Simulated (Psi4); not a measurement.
# CH3Cl2Si (SMILES [CH2][SiH](Cl)Cl): UCCSD(T)/6-31G(d) (spherical functions)

What is the vertical ionisation energy of CH3Cl2Si at UCCSD(T)/6-31G* (spherical functions)? 

The calculation is run with Psi4 1.11.

## 1. Starting point

The species is CH3Cl2Si (7 atoms), meant as a doublet with charge 0. SMILES: `[CH2][SiH](Cl)Cl`. Geometry: relaxed at PBE0-D4/def2-TZVP. This is one conformer, not always the lowest.

Bond lengths: C1–Si2 1.823 Å, Si2–Cl3 2.049 Å, Si2–Cl4 2.049 Å, C1–H5 1.085 Å, C1–H6 1.085 Å, Si2–H7 1.475 Å. Angles: C1–Si2–Cl3 110.0°, C1–Si2–Cl4 110.0°, Cl3–Si2–Cl4 107.9°, C1–Si2–H7 112.5°, Cl3–Si2–H7 108.1°, Cl4–Si2–H7 108.2°, Si2–C1–H5 122.1°, Si2–C1–H6 122.1°, H5–C1–H6 115.8°.

## 2. A single-point energy at UCCSD(T)/6-31G(d) (spherical functions)

Contents of job.py:

```python
import psi4

psi4.set_memory(2200000000)
psi4.set_num_threads(1)
psi4.set_output_file('ch3cl2si.out', False)

geom = psi4.geometry("""
0 2
C
Si 1 1.822577
Cl 2 2.049014 1 110.0375
Cl 2 2.048751 1 109.98181 3 -118.70851
H 1 1.084948 2 122.14119 4 -58.24878
H 1 1.085069 5 115.80329 2 179.84052
H 2 1.475195 1 112.53432 5 -178.91823
units angstrom
symmetry c1
no_reorient
no_com
""")

psi4.set_options({
    'basis': '6-31G*',
    'reference': 'uhf',
    'puream': True,
    'e_convergence': 1e-09,
    'd_convergence': 1e-08,
    'scf_type': 'pk',
    'num_frozen_docc': 16,
    'maxiter': 100,
})

e, wfn = psi4.energy('ccsd(t)', molecule=geom, return_wfn=True)
print(f'total energy {e:.8f} hartree = {e * 27.211386:.5f} eV')
```

Started as:

```console
python job.py
```

ch3cl2si.out:

```text
[...]
  Running in c1 symmetry.
[...]
  Nuclear repulsion =  261.789124727627154
[...]
  Multiplicity = 2
[...]
  Nalpha       = 29
  Nbeta        = 28
[...]
    Number of basis functions: 74
[...]
   @UHF iter   1: -1247.50794056606969   -5.04513e-01   3.28837e-03 ADIIS/DIIS
[...]
   @UHF iter  13: -1247.55962798830319   -4.32010e-12   6.26354e-09 DIIS
[...]
   @S^2 Observed:                7.599526548E-01
[...]
    Orbital Energies [Eh]
    ---------------------
    Alpha Occupied:
       1A   -104.816288     2A   -104.816192     3A    -68.853555
       4A    -11.262331     5A    -10.558513     6A    -10.558417
       7A     -8.026799     8A     -8.026720     9A     -8.024149
      10A     -8.024051    11A     -8.023931    12A     -8.023833
      13A     -6.208287    14A     -4.315384    15A     -4.314255
      16A     -4.312553    17A     -1.127655    18A     -1.095547
      19A     -0.979447    20A     -0.713207    21A     -0.622058
      22A     -0.562196    23A     -0.560593    24A     -0.549729
      25A     -0.482978    26A     -0.481383    27A     -0.461910
      28A     -0.458265    29A     -0.413688
    Alpha Virtual:
[...]
  @UHF Final Energy: -1247.55962798830319
   => Energetics <=
    Nuclear Repulsion Energy =            261.7891247276271542
    One-Electron Energy =               -2245.9444801698264200
    Two-Electron Energy =                 736.5957274538961883
    Total Energy =                      -1247.5596279883031912
  UHF NO Occupations:
  HONO-2 :   27  A 1.9991270
  HONO-1 :   28  A 1.9967419
[...]
 Multipole Moments:
 ------------------------------------------------------------------------------------
     Multipole            Electronic (a.u.)      Nuclear  (a.u.)        Total (a.u.)
 ------------------------------------------------------------------------------------
 L = 1.  Multiply by 2.5417464519 to convert [e a0] to [Debye]
 Dipole X            :         -2.6185157            3.1613071            0.5427913
 Dipole Y            :         -1.5478513            1.8689052            0.3210539
 Dipole Z            :          4.6200434           -5.4551992           -0.8351558
 Magnitude           :                                                    1.0465100
[...]
      * MP2 total energy                      = -1247.991256118512183
[...]
      * CCSD total energy                     = -1248.041191183933506
[...]
      * CCSD(T) total energy                     = -1248.053025903331672
```

The script printed:

```text
total energy -1248.05302590 hartree = -33961.25264 eV
```

Wall time 51 s (1 thread of Intel Xeon Platinum 8259CL at 2.50GHz (Skylake/Cascade Lake), shared host); peak memory 0.39 GiB.

## 3. The singlet cation

Contents of input.inp:

```
memory 2200 mb

molecule {
  1 1
  C
  Si 1 1.822577
  Cl 2 2.049014 1 110.0375
  Cl 2 2.048751 1 109.98181 3 -118.70851
  H 1 1.084948 2 122.14119 4 -58.24878
  H 1 1.085069 5 115.80329 2 179.84052
  H 2 1.475195 1 112.53432 5 -178.91823
  symmetry c1
}

set basis 6-31G*
set puream true
set e_convergence 1e-09
set d_convergence 1e-08
set scf_type pk
set num_frozen_docc 16

e_tot = energy("ccsd(t)")
```

Started as:

```console
psi4 input.inp input.out -n 1
```

input.out:

```text
[...]
  Running in c1 symmetry.
[...]
  Nuclear repulsion =  261.789124727627154
[...]
  Multiplicity = 1
[...]
  Nalpha       = 28
  Nbeta        = 28
[...]
    Number of basis functions: 74
[...]
   @RHF iter   1: -1247.13053515808724   -1.27107e-01   4.10926e-03 DIIS/ADIIS
[...]
   @RHF iter  13: -1247.20741278400601   -5.22959e-12   3.30411e-09 DIIS
[...]
    Orbital Energies [Eh]
    ---------------------
    Doubly Occupied:
       1A   -105.005803     2A   -105.005282     3A    -69.066207
       4A    -11.644766     5A    -10.746519     6A    -10.746027
       7A     -8.214549     8A     -8.214056     9A     -8.211754
      10A     -8.211505    11A     -8.211266    12A     -8.211021
      13A     -6.423392    14A     -4.529784    15A     -4.529547
      16A     -4.527764    17A     -1.317202    18A     -1.276667
      19A     -1.253027    20A     -0.956468    21A     -0.939814
      22A     -0.807780    23A     -0.740914    24A     -0.735818
      25A     -0.664920    26A     -0.654462    27A     -0.644008
      28A     -0.637259
[...]
  @RHF Final Energy: -1247.20741278400601
   => Energetics <=
    Nuclear Repulsion Energy =            261.7891247276271542
    One-Electron Energy =               -2233.7379101465494387
    Two-Electron Energy =                 724.7413726349162744
    Total Energy =                      -1247.2074127840060100
[...]
 Multipole Moments:
 ------------------------------------------------------------------------------------
     Multipole            Electronic (a.u.)      Nuclear  (a.u.)        Total (a.u.)
 ------------------------------------------------------------------------------------
 L = 1.  Multiply by 2.5417464519 to convert [e a0] to [Debye]
 Dipole X            :         -1.9350209            3.1613071            1.2262862
 Dipole Y            :         -1.1477760            1.8689052            0.7211292
 Dipole Z            :          2.0236696           -5.4551992           -3.4315297
 Magnitude           :                                                    3.7147276
[...]
      * MP2 total energy                      = -1247.630094026967527
[...]
      * CCSD total energy                     = -1247.684018907044219
[...]
      * CCSD(T) total energy                  = -1247.698161770264733
[...]
```

Run time: 20 s. Hardware: 1 thread of Intel Xeon Platinum 8259CL at 2.50GHz (Skylake/Cascade Lake), shared host; peak memory 0.37 GiB.

## 4. Summary of results

At UCCSD(T)/6-31G* (spherical functions), 16 core orbitals frozen:

| quantity | value |
| --- | --- |
| doublet CH3Cl2Si: total energy | -1248.05303 Eh |
| doublet CH3Cl2Si: HOMO energy (Hartree–Fock orbitals) (highest over α and β) | -11.26 eV |
| doublet CH3Cl2Si: LUMO energy (Hartree–Fock orbitals) (lowest over α and β) | 1.56 eV |
| doublet CH3Cl2Si: correlation energy (16 core orbitals frozen) | -493.4 mEh |
| doublet CH3Cl2Si: (T) correction | -11.83 mEh |
| doublet CH3Cl2Si: ⟨S²⟩ of the reference determinant | 0.760 |
| doublet CH3Cl2Si: T1 diagnostic | 0.014 |
| singlet cation: total energy | -1247.69816 Eh |
| singlet cation: HOMO energy (Hartree–Fock orbitals) | -17.34 eV |
| singlet cation: LUMO energy (Hartree–Fock orbitals) | -7.94 eV |
| singlet cation: HOMO–LUMO gap (Hartree–Fock orbitals) | 9.40 eV |
| singlet cation: correlation energy (16 core orbitals frozen) | -490.7 mEh |
| singlet cation: (T) correction | -14.14 mEh |
| singlet cation: T1 diagnostic | 0.028 |
| vertical ionisation energy (to the singlet cation) | 9.656 eV |

The vertical ionisation energy comes to 9.66 eV (932 kJ/mol). Only the singlet of the ionised species was computed; a triplet could lie lower. The triples (doublet CH3Cl2Si) make up 2.4 % of the correlation energy. The T1 diagnostic (singlet cation) of 0.028 is above the customary mark for such species, so a single reference may not serve. The triples (singlet cation) make up 2.9 % of the correlation energy.
